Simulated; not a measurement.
# BClGeH4: vertical spin-state energies

Wanted for BClGeH4: vertical spin-state energies. SMILES: [BH2][GeH2][Cl].

All numbers are computed with the Python package of the program. Level of theory: r2SCAN+D3(BJ)/6-31G*.

## 1. Starting point

Bond lengths: B1–Ge2 1.967 Å, Ge2–Cl3 2.156 Å, B1–H4 1.123 Å, B1–H5 1.239 Å, Ge2–H6 1.545 Å, Ge2–H7 1.564 Å. Angles: B1–Ge2–Cl3 109.6°, B1–Ge2–H6 109.9°, B1–Ge2–H7 109.1°, Cl3–Ge2–H6 109.1°, Cl3–Ge2–H7 109.2°, H6–Ge2–H7 110.0°, Ge2–B1–H4 122.1°, Ge2–B1–H5 120.5°, H4–B1–H5 117.5°.

No structure file is read: the coordinates are typed or built in the script.

## 2. Script

Contents of run_spin.py:

```python
"""Vertical spin-state energies of BClGeH4."""

import dft as az

GEOMETRY = """
B    -0.98230   -0.08900   -0.68650
Ge    0.61070   -0.11430    0.46720
Cl    1.57590    1.81290    0.40810
H    -1.64180   -0.98900   -0.81150
H    -1.30570    0.94390   -1.28870
H     0.20060   -0.42980    1.92270
H     1.60390   -1.20280   -0.05710
"""

bclgeh4 = az.Crystal.molecule()
for line in GEOMETRY.strip().splitlines():
    symbol, *xyz = line.split()
    bclgeh4 = bclgeh4.atom(symbol, [float(v) for v in xyz])

calc = (
    bclgeh4.calculation()
    .basis(gaussian="6-31G*")  # the orbital basis, by name
    .functional("r2SCAN", dispersion="d3bj")
)
found = {}
for unpaired in [0, 2]:
    data = calc.spin("collinear", total=unpaired).run().report
    s = unpaired / 2
    found[unpaired] = data["free_energy_ev"]
    print(f"2S+1 = {unpaired + 1}: E = {found[unpaired]:.5f} eV, <S^2> = {abs(data['mean_field']['state']['spin_squared']):.3f} (pure state {s * (s + 1):.2f})")
lowest = min(found, key=found.get)
for unpaired, e in found.items():
    print(f"multiplicity {unpaired + 1}: {(e - found[lowest]):.3f} eV above the lowest")
```

## 3. Launch

The run is started by

```console
$ python run_spin.py
```

The log of the run:

```text
DeckWarning: the engine holds no damping parameters fitted to this dispersion correction and functional, so the run takes those fitted to r2scan beside the three-body term, which d3bj leaves out (hamiltonian.dispersion, under Limitations)
2S+1 = 1: E = -69772.18400 eV, <S^2> = 0.000 (pure state 0.00)
2S+1 = 3: E = -69768.96846 eV, <S^2> = 2.009 (pure state 2.00)
multiplicity 1: 0.000 eV above the lowest
multiplicity 3: 3.216 eV above the lowest
```

(Warnings from the package without file and line.)

Run time: 20 s. Hardware: 1 thread of Arm Neoverse V1, shared host; peak memory 0.24 GiB.

## 4. The engine's runs

The 2 runs, in the order started:

| run | 2S+1 | energy from run 1 (eV) | <S²> | SCF cycles | CPU time (s) |
| --- | --- | --- | --- | --- | --- |
| 1 | 1 | 0.0000 | 0.00 | 15 | 7.8 |
| 2 | 3 | 3.2155 | 2.01 | 27 | 12 |

## 5. Outcome

| quantity | value |
| --- | --- |
| runs compared | 2 |
| lowest | run 1 (2S+1 = 1) |
| next above it by | 3.216 eV |

In words: In order: multiplicity 1 (+0.00 eV) and multiplicity 3 (+3.22 eV), all at the one geometry. The geometry is a force-field or estimated start, not a minimum of this method, and the basis set is short of its limit. All parts are taken at fixed geometry, without zero-point energy. A dispersion term here runs with damping parameters fitted for another variant or functional.
